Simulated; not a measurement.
# ZrCdF6: further runs on a relaxed guess, part 3 of 3

Aim: for this structure of ZrCdF6, see whether it has a gap, which orbitals make up the states near it and how charge is shared, tighten the relaxation, compute its phonons and get its elastic tensor.

DFT PBE, scalar-relativistic, plane waves, PAW.

## (5) Elastic constants, atoms relaxed

The input, input.yaml:

```yaml
crystal:
  lattice:
    - [0.0, 4.2769167242, 4.2769167242]
    - [4.2769167242, 0.0, 4.2769167242]
    - [4.2769167242, 4.2769167242, 0.0]
  atoms:
    - { symbol: Zr, position: [0.5, 0.5, 0.5] }
    - { symbol: Cd, position: [0.0, 0.0, 0.0] }
    - { symbol: F, position: [0.7366601151, 0.2633398849, 0.2633398849] }
    - { symbol: F, position: [0.2633398849, 0.7366601151, 0.7366601151] }
    - { symbol: F, position: [0.2633398849, 0.7366601151, 0.2633398849] }
    - { symbol: F, position: [0.7366601151, 0.2633398849, 0.7366601151] }
    - { symbol: F, position: [0.2633398849, 0.2633398849, 0.7366601151] }
    - { symbol: F, position: [0.7366601151, 0.7366601151, 0.2633398849] }
basis:
  ecutwfc: 420
kpoints:
  mp_grid: { grid: [6, 6, 6] }
hamiltonian:
  xc: pbe
scf:
  occupations: { method: fixed }
output:
  forces: true
  stress: true
  eigenvalues: true
elastic:
  mode: relaxed_ion
  stencil: two_point
```

On the command line:

```console
> dft run input.yaml --threads 1 --pin off --max-ram 2048MiB --backend cpu --events-out ev --progress --plain --runs-dir out
```

The program printed:

```text
Warning: RAYON_NUM_THREADS=1 ignored (pool sized by the plan → 1); use --threads N
Engine: dft, x86_64-unknown-linux-gnu
Pseudopotentials: kind: paw
Pseudopotential: Zr, paw, valence charge 12, recommended cutoff 420 eV (normal), Zr.paw
Pseudopotential: Cd, paw, valence charge 20, recommended cutoff 420 eV (normal), Cd.paw
Pseudopotential: F, paw, valence charge 7, recommended cutoff 420 eV (normal), F.paw
Functional definition: PBE
  parameter kappa = 0.804
  parameter beta = 0.06672455060314922
  exchange = pbe_x(kappa = kappa, mu = beta*pi^2/3)
  correlation = pbe_c(beta = beta)
Crystal: 8 atoms, lattice volume = 156.467 Å³
Basis set: ecut = 420 eV, 3119 PW (Γ), exchange–correlation on 90×90×90 points (8 copies of the dense FFT grid, shifted against one another)
Bands: 45, of which v1, the nominal top of the filled ones, is band 37 counted from 1 (36 counted from 0)
Symmetry: 48 space group operations
Space group: Fm-3m (ITA 225), of the structure as read, at distance tolerance 5.4e-5 Å
k-points: 16 of 216
Non-local potential: Zr, projectors of the file, l = 0: 3, l = 1: 2, l = 2: 2, l = 3: 2
Non-local potential: Cd, projectors of the file, l = 0: 3, l = 1: 2, l = 2: 2, l = 3: 1
Non-local potential: F, projectors of the file, l = 0: 2, l = 1: 2, l = 2: 1
PAW form: soft (Blöchl's): semilocal exchange-correlation on the pseudo side does not see the compensation charge
PAW one-centre angular grid: Zr, 590 points (default); XC on 64 Gauss nodes
PAW one-centre angular grid: Cd, 590 points (default); XC on 64 Gauss nodes
PAW one-centre angular grid: F, 110 points (default); XC on 64 Gauss nodes
Initial density: superposition of atomic densities (neutral atoms: chi_scale 0, normalization atom), corrected by the library's trained network
Initial wavefunctions: pseudopotential atomic-orbital guess
Functional: x = pbe(κ = 0.804, μ = 0.2195149727645171), c = pbe(β = 0.06672455060314922)
SCF iter   1: F=—  HF=-17297.280985 eV  |F-HF|=—  |Δ(HF+E_count)|=         —  Δρ=9.05e-4  dr2=8.79e-4  ethr=1.77e-3  ⟨swp⟩=4.1  Hψ=2327  notcnv=0  defer=63
preconditioner: auto → Resta (q_TF=auto, 2.408 Å⁻¹)  ε∞=3.2  [insulator: Δε(μ)=6.023 eV  Ē_g=15.883 eV  n_scr=26 (ndim 8)  ℏωp=23.7 eV  f_vac=0.360  ε∞_Penn≈3.2]
SCF iter   2: F=—  HF=-17297.282837 eV  |F-HF|=—  |Δ(HF+E_count)|=   1.85e-3  Δρ=5.57e-4  dr2=2.89e-4  ethr=1.19e-6  ⟨swp⟩=2.9  Hψ=1483  notcnv=0  defer=93
SCF iter   3: F=—  HF=-17297.282859 eV  |F-HF|=—  |Δ(HF+E_count)|=   2.17e-5  Δρ=2.42e-4  dr2=9.79e-5  ethr=3.90e-7  ⟨swp⟩=2.0  Hψ=928  notcnv=0  defer=65
SCF iter   4: F=—  HF=-17297.282915 eV  |F-HF|=—  |Δ(HF+E_count)|=   5.54e-5  Δρ=1.17e-4  dr2=2.15e-5  ethr=1.32e-7  ⟨swp⟩=2.0  Hψ=752  notcnv=0  defer=64
SCF iter   5: F=—  HF=-17297.282916 eV  |F-HF|=—  |Δ(HF+E_count)|=   1.15e-6  Δρ=4.00e-5  dr2=2.23e-6  ethr=2.91e-8  ⟨swp⟩=2.3  Hψ=941  notcnv=0  defer=64
SCF iter   6: F=—  HF=-17297.283041 eV  |F-HF|=—  |Δ(HF+E_count)|=   1.26e-4  Δρ=3.96e-6  dr2=3.84e-8  ethr=3.02e-9  ⟨swp⟩=2.1  Hψ=924  notcnv=0  defer=64
SCF iter   7: F=—  HF=-17297.283041 eV  |F-HF|=—  |Δ(HF+E_count)|=   7.65e-8  Δρ=2.60e-6  dr2=6.14e-9  ethr=5.18e-11  ⟨swp⟩=2.0  Hψ=1215  notcnv=0  defer=64
SCF iter   8: F=—  HF=-17297.283041 eV  |F-HF|=—  |Δ(HF+E_count)|=   5.86e-9  Δρ=7.97e-7  dr2=6.11e-10  ethr=8.30e-12  ⟨swp⟩=2.0  Hψ=1205  notcnv=0  defer=64
SCF iter   9: F=—  HF=-17297.283041 eV  |F-HF|=—  |Δ(HF+E_count)|=   1.16e-9  Δρ=9.14e-8  dr2=1.15e-11  ethr=8.26e-13 (applied; sched 1.00e-12)  ⟨swp⟩=2.0  Hψ=1232  notcnv=0  defer=64
SCF iter  10: F=—  HF=-17297.283041 eV  |F-HF|=—  |Δ(HF+E_count)|=  6.55e-11  Δρ=1.55e-8  dr2=4.45e-13  ethr=1.56e-14 (applied; sched 1.00e-12)  ⟨swp⟩=2.0  Hψ=1089  notcnv=0  defer=64
SCF iter  11: F=-17297.283041 eV  HF=-17297.283041 eV  |F-HF|=0.00e0  |Δ(HF+E_count)|=    0.00e0  Δρ=2.48e-9  dr2=1.13e-14  ethr=1.00e-12  ⟨swp⟩=10.6  Hψ=3200  notcnv=0
SCF 1 converged in 11 iterations: F = -17297.283041 eV  dr2 = 1.13e-14
relax step   1: F+E_penalty+E_count = -17297.28304128 eV  Δ(F+E_penalty+E_count) = +0.000e0 eV  max|allowed force component| = 4.574e-4 eV/Å  Δτ_max = 0.0000 Å  (11 SCF iters, accepted)
[... from here on, the SCF cycles and remarks between the steps are left out ...]
relax step   2: F+E_penalty+E_count = -17297.28304130 eV  Δ(F+E_penalty+E_count) = -2.367e-8 eV  max|allowed force component| = 8.347e-6 eV/Å  Δτ_max = 0.0000 Å  (9 SCF iters, accepted)
relax step   1: F+E_penalty+E_count = -17297.28230544 eV  Δ(F+E_penalty+E_count) = +0.000e0 eV  max|allowed force component| = 4.549e-2 eV/Å  Δτ_max = 0.0000 Å  (12 SCF iters, accepted)
relax step   2: F+E_penalty+E_count = -17297.28240531 eV  Δ(F+E_penalty+E_count) = -9.987e-5 eV  max|allowed force component| = 1.297e-2 eV/Å  Δτ_max = 0.0017 Å  (10 SCF iters, accepted)
relax step   3: F+E_penalty+E_count = -17297.28242357 eV  Δ(F+E_penalty+E_count) = -1.826e-5 eV  max|allowed force component| = 2.513e-3 eV/Å  Δτ_max = 0.0009 Å  (10 SCF iters, accepted)
relax step   4: F+E_penalty+E_count = -17297.28242419 eV  Δ(F+E_penalty+E_count) = -6.169e-7 eV  max|allowed force component| = 7.490e-4 eV/Å  Δτ_max = 0.0002 Å  (9 SCF iters, accepted)
relax step   5: F+E_penalty+E_count = -17297.28242425 eV  Δ(F+E_penalty+E_count) = -6.109e-8 eV  max|allowed force component| = 1.251e-6 eV/Å  Δτ_max = 0.0000 Å  (7 SCF iters, accepted)
relax step   1: F+E_penalty+E_count = -17297.28229080 eV  Δ(F+E_penalty+E_count) = +0.000e0 eV  max|allowed force component| = 4.456e-2 eV/Å  Δτ_max = 0.0000 Å  (12 SCF iters, accepted)
relax step   2: F+E_penalty+E_count = -17297.28240980 eV  Δ(F+E_penalty+E_count) = -1.190e-4 eV  max|allowed force component| = 2.280e-3 eV/Å  Δτ_max = 0.0026 Å  (10 SCF iters, accepted)
relax step   3: F+E_penalty+E_count = -17297.28241015 eV  Δ(F+E_penalty+E_count) = -3.506e-7 eV  max|allowed force component| = 1.282e-5 eV/Å  Δτ_max = 0.0001 Å  (9 SCF iters, accepted)
relax step   1: F+E_penalty+E_count = -17297.28262809 eV  Δ(F+E_penalty+E_count) = +0.000e0 eV  max|allowed force component| = 3.822e-3 eV/Å  Δτ_max = 0.0000 Å  (11 SCF iters, accepted)
relax step   2: F+E_penalty+E_count = -17297.28263698 eV  Δ(F+E_penalty+E_count) = -8.894e-6 eV  max|allowed force component| = 2.706e-4 eV/Å  Δτ_max = 0.0013 Å  (10 SCF iters, accepted)
relax step   3: F+E_penalty+E_count = -17297.28263702 eV  Δ(F+E_penalty+E_count) = -4.480e-8 eV  max|allowed force component| = 4.464e-6 eV/Å  Δτ_max = 0.0001 Å  (7 SCF iters, accepted)
relax step   1: F+E_penalty+E_count = -17297.28262809 eV  Δ(F+E_penalty+E_count) = +0.000e0 eV  max|allowed force component| = 3.822e-3 eV/Å  Δτ_max = 0.0000 Å  (11 SCF iters, accepted)
relax step   2: F+E_penalty+E_count = -17297.28263702 eV  Δ(F+E_penalty+E_count) = -8.938e-6 eV  max|allowed force component| = 3.046e-5 eV/Å  Δτ_max = 0.0012 Å  (10 SCF iters, accepted)
iter 1 solved again at ethr=1.61e-12 eV; its pass at ethr=3.10e-3 eV (dr2=1.19e-9 eV) is discarded
SCF iter   1: F=—  HF=-17297.282600 eV  |F-HF|=—  |Δ(HF+E_count)|=         —  Δρ=1.74e-6  dr2=1.32e-9  ethr=1.61e-12  ⟨swp⟩=2.0  Hψ=7594  notcnv=0  defer=184
SCF iter   2: F=—  HF=-17297.282637 eV  |F-HF|=—  |Δ(HF+E_count)|=   3.74e-5  Δρ=8.24e-7  dr2=3.14e-10  ethr=1.61e-12  ⟨swp⟩=3.0  Hψ=5041  notcnv=0  defer=184
SCF iter   3: F=—  HF=-17297.282637 eV  |F-HF|=—  |Δ(HF+E_count)|=  1.35e-10  Δρ=5.35e-7  dr2=1.30e-10  ethr=4.24e-13 (applied; sched 1.00e-12)  ⟨swp⟩=1.0  Hψ=1886  notcnv=0  defer=184
SCF iter   4: F=—  HF=-17297.282637 eV  |F-HF|=—  |Δ(HF+E_count)|=  5.46e-11  Δρ=4.10e-7  dr2=7.42e-11  ethr=1.76e-13 (applied; sched 1.00e-12)  ⟨swp⟩=1.0  Hψ=1886  notcnv=0  defer=184
SCF iter   5: F=—  HF=-17297.282637 eV  |F-HF|=—  |Δ(HF+E_count)|=  4.00e-11  Δρ=2.72e-7  dr2=3.19e-11  ethr=1.00e-13 (applied; sched 1.00e-12)  ⟨swp⟩=1.0  Hψ=1886  notcnv=0  defer=184
SCF iter   6: F=—  HF=-17297.282637 eV  |F-HF|=—  |Δ(HF+E_count)|=  1.82e-11  Δρ=2.06e-7  dr2=1.83e-11  ethr=4.31e-14 (applied; sched 1.00e-12)  ⟨swp⟩=1.0  Hψ=1886  notcnv=0  defer=184
SCF iter   7: F=—  HF=-17297.282637 eV  |F-HF|=—  |Δ(HF+E_count)|=  1.46e-11  Δρ=1.31e-7  dr2=7.52e-12  ethr=2.48e-14 (applied; sched 1.00e-12)  ⟨swp⟩=1.0  Hψ=1886  notcnv=0  defer=184
SCF iter   8: F=—  HF=-17297.282637 eV  |F-HF|=—  |Δ(HF+E_count)|=  3.64e-12  Δρ=1.07e-7  dr2=5.02e-12  ethr=1.02e-14 (applied; sched 1.00e-12)  ⟨swp⟩=1.0  Hψ=1886  notcnv=0  defer=184
SCF iter   9: F=—  HF=-17297.282637 eV  |F-HF|=—  |Δ(HF+E_count)|=    0.00e0  Δρ=6.99e-8  dr2=2.16e-12  ethr=6.79e-15 (applied; sched 1.00e-12)  ⟨swp⟩=1.0  Hψ=1886  notcnv=0  defer=184
SCF iter  10: F=-17297.282637 eV  HF=-17297.282637 eV  |F-HF|=0.00e0  |Δ(HF+E_count)|=    0.00e0  Δρ=3.80e-10  dr2=4.12e-16  ethr=1.00e-12  ⟨swp⟩=3.0  Hψ=8037  notcnv=0
SCF 20 converged in 10 iterations: F = -17297.282637 eV  dr2 = 4.12e-16
SCF converged after 10 iterations
Free energy (F): -17297.283041 eV
Harris-Foulkes:  -17297.283041 eV  (|F-HF|=3.64e-12)
Internal energy: -17297.283041 eV  (E = F + TS)
E sigma→0 (E₀):  -17297.283041 eV
Fermi energy:    -0.527576 eV
--- Per-component energies (eV) ---
  E_band       = -1145.823427
  E_kinetic    = 2073.469062
  E_local      = -10431.004368  (includes V_loc(G=0)·N_el)
  E_nonlocal   = 552.335582
  E_hartree    = 4351.174603
  E_xc         = -814.889611
  E_vxc        = -1022.704948  (∫ρ·V_xc dr)
  E_paw        = -8242.338357  (= ΣΔE_a)
  E_vpaw       = -1020.280458  (= ΣTr[D̂ρ^β])
  E_aug_tail   = 0.012496  (compensation charges beyond the density's cutoff)
  E_ewald      = -4786.042448
  E_smearing   = -0.000000  (= −TS)
  E_closure    = -0.000000  (closes the sum)
  Σ components = -17297.283041   (vs F -17297.283041, Δ=0.00e0)
--- Forces (eV/Å), atoms counted from 1 ---
  atom   1  Zr     0.00000000    -0.00000000    -0.00000000
  atom   2  Cd    -0.00000000     0.00000000     0.00000000
  atom   3  F      0.00000834     0.00000000     0.00000000
  atom   4  F     -0.00000834    -0.00000000    -0.00000000
  atom   5  F     -0.00000000     0.00000834    -0.00000000
  atom   6  F      0.00000000    -0.00000834     0.00000000
  atom   7  F     -0.00000000    -0.00000000     0.00000834
  atom   8  F     -0.00000000    -0.00000000    -0.00000834
  max |Σ_I F_I| component: 1.30e-18 eV/Å
--- Stress (GPa, compression-positive) ---
        0.002161      -0.000000      -0.000000
        0.000000       0.002161      -0.000000
       -0.000000       0.000000       0.002161
  P = ⅓ Tr σ = 0.0022 GPa (0.022 kbar)
--- Band table (eV; the first three rows and the last of 16) ---
  k-point 0: bands = ["-98.3924", "-59.5016", "-59.5016", "-59.5016", "-46.6952", "-25.2059", "-25.2059", "-25.2059", "-20.4037", "-20.2917", "-20.2917", "-19.4878", "-19.4878", "-19.4878", "-5.3658", "-5.3658", "-4.5726", "-4.5726", "-4.5726", "-3.8936", "-2.2222", "-2.2222", "-2.2222", "-2.2118", "-2.2118", "-2.2118", "-1.8417", "-1.8417", "-1.1822", "-1.1822", "-1.1822", "-1.1070", "-1.1070", "-1.1070", "-0.6321", "-0.6321", "-0.6321", "5.4843", "6.4344", "6.4344", "6.4344", "9.6645", "10.2467", "10.2467", "11.0431"]
[... 3 lines left out ...]
--- Elastic constants: 2 strain directions × 2 members + reference (group order 48) ---
  dense FFT box of the reference and of every strained cell: 45×45×45
  strains applied: 11, 23; error gains: componentwise 1.00 (the most a stress slope's error grows in a printed constant), spectral 1.73 (1 for all six strains in a standard setting)
  reference relaxed by the batch: 2 steps; max|allowed force component| 4.57e-4 eV/Å at the deck's positions, 8.35e-6 at the last accepted step, 8.34e-6 by the solve of record
  largest displacement 1.8e-5 Å; the constants are those of the deck's cell at these positions:
  atoms:
    - { symbol: Zr, position: [0.5, 0.5, 0.5] }
    - { symbol: Cd, position: [-2.475594575122154e-22, -4.951189150244359e-23, 2.475594575122152e-22] }
    - { symbol: F, position: [0.7366621701167305, 0.2633378298832695, 0.2633378298832695] }
    - { symbol: F, position: [0.2633378298832696, 0.7366621701167304, 0.7366621701167304] }
    - { symbol: F, position: [0.2633378298832695, 0.7366621701167305, 0.2633378298832695] }
    - { symbol: F, position: [0.7366621701167304, 0.2633378298832696, 0.7366621701167304] }
    - { symbol: F, position: [0.2633378298832695, 0.2633378298832695, 0.7366621701167305] }
    - { symbol: F, position: [0.7366621701167304, 0.7366621701167304, 0.2633378298832696] }
  C = ∂σ_k/∂η_j (tension-positive GPa; Voigt order 11 22 33 23 13 12):
       143.431     25.225     25.225     -0.000      0.000      0.000
        25.225    143.431     25.225     -0.000     -0.000     -0.000
        25.225     25.225    143.431     -0.000     -0.000     -0.000
         0.000      0.000      0.000      8.546      0.000     -0.000
         0.000     -0.000      0.000     -0.000      8.546     -0.000
         0.000     -0.000     -0.000     -0.000     -0.000      8.546
  reference stress σ⁰ (GPa):     -0.002     -0.002     -0.002      0.000      0.000      0.000
  C* (energy form; C + prestress term) asymmetry max|C*_kj − C*_jk| = 1.776e-14 GPa — a small one proves nothing (zero by symmetry where the batch's group is 432, −43m or m−3m); a large one is finite-difference/SCF noise where every solve meets its electron count
  moduli (Voigt/Reuss/Hill, GPa): K = 64.63/64.63/64.63   G = 28.77/12.99/20.88   E = 56.55   ν = 0.354
  mechanically stable: yes (min eigenvalue of sym C = 8.55 GPa)
  strain η (Voigt 11):  stress-route row diagonal C_11 = 143.43 GPa, energy-path curvature d²(F+E_count+ΔE)/dδ²/Ω₀ = 144.00 GPa
         δ    σ_11 (GPa)             F (eV)   n_scf  n_hpsi   n_pw
    -2.000e-3      -0.2932      -17297.2824243      10   23535   3095   relax 5 steps, max|allowed force component| 1.25e-6 eV/Å
     2.000e-3       0.2805      -17297.2824101      10   22918   3119   relax 3 steps, max|allowed force component| 1.28e-5 eV/Å
  strain η (Voigt 23):  stress-route row diagonal C_44 = 8.55 GPa, energy-path curvature d²(F+E_count+ΔE)/dδ²/Ω₀ = 9.37 GPa
         δ    σ_23 (GPa)             F (eV)   n_scf  n_hpsi   n_pw
    -2.000e-3      -0.0171      -17297.2826370      10   34621   3115   relax 3 steps, max|allowed force component| 4.46e-6 eV/Å
     2.000e-3       0.0171      -17297.2826370      10   34626   3115   relax 2 steps, max|allowed force component| 3.05e-5 eV/Å
```

Wall time 4.3 min (1 thread of Intel Xeon Platinum 8259CL at 2.50GHz (Skylake/Cascade Lake), shared host); peak memory 0.67 GiB.

Derived from the tensor and the density, 3.371 g/cm³, with v_l = √((B+4G/3)/ρ), v_t = √(G/ρ), v_m = [(2/v_t³+1/v_l³)/3]^(−1/3) and Θ = (ħ/k_B)·v_m·(6π²n/V)^(1/3):

| quantity | value |
| --- | --- |
| bulk modulus B | 64.6 GPa |
| shear modulus G | 20.9 GPa |
| B/G | 3.10 |
| universal anisotropy index | 6.07 |
| sound speeds v_l, v_t | 5237, 2489 m/s |
| Debye temperature Θ | 309 K |

Young's modulus by Cartesian direction:

| direction | E (GPa) |
| --- | --- |
| (1, 0, 0) | 136 |
| (0, 1, 0) | 136 |
| (0, 0, 1) | 136 |
| (1, 1, 0) | 31 |
| (1, 0, 1) | 31 |
| (0, 1, 1) | 31 |
| (1, 1, 1) | 25 |

## (6) What came out

What follows sums up all 3 parts.

| quantity | value |
| --- | --- |
| gap | 6.01 eV, indirect on the path |
| Bader charges | Zr +2.82, Cd +1.54, F -0.73 e |
| C11, C12, C44 (relaxed-ion) | 143, 25, 9 GPa |
| B, G, E (Hill) (relaxed-ion) | 65, 21, 57 GPa |
| Poisson ratio (relaxed-ion) | 0.35 |
| Debye temperature | 309 K |

It has a gap of 6.01 eV, with the valence top at L and the conduction bottom at Γ on the path. Of the projected weight, the top eV of the valence band is F 2p (94 %), and the lowest eV of the conduction band Zr 4d (65 %) and Cd 5s (17 %). By Bader's charges (2.8 e at most) the bonding is largely ionic. ELF agrees: its highest values form a closed shell around F. The tensor is positive definite (least eigenvalue 9 GPa), so the crystal resists every homogeneous strain. B/G = 3.10 lies over 1.75, which by Pugh's rule of thumb suggests ductile behaviour (a rule drawn from metals; insulators like this are brittle in practice); Young's modulus ranges from about 25 to 136 GPa with direction.
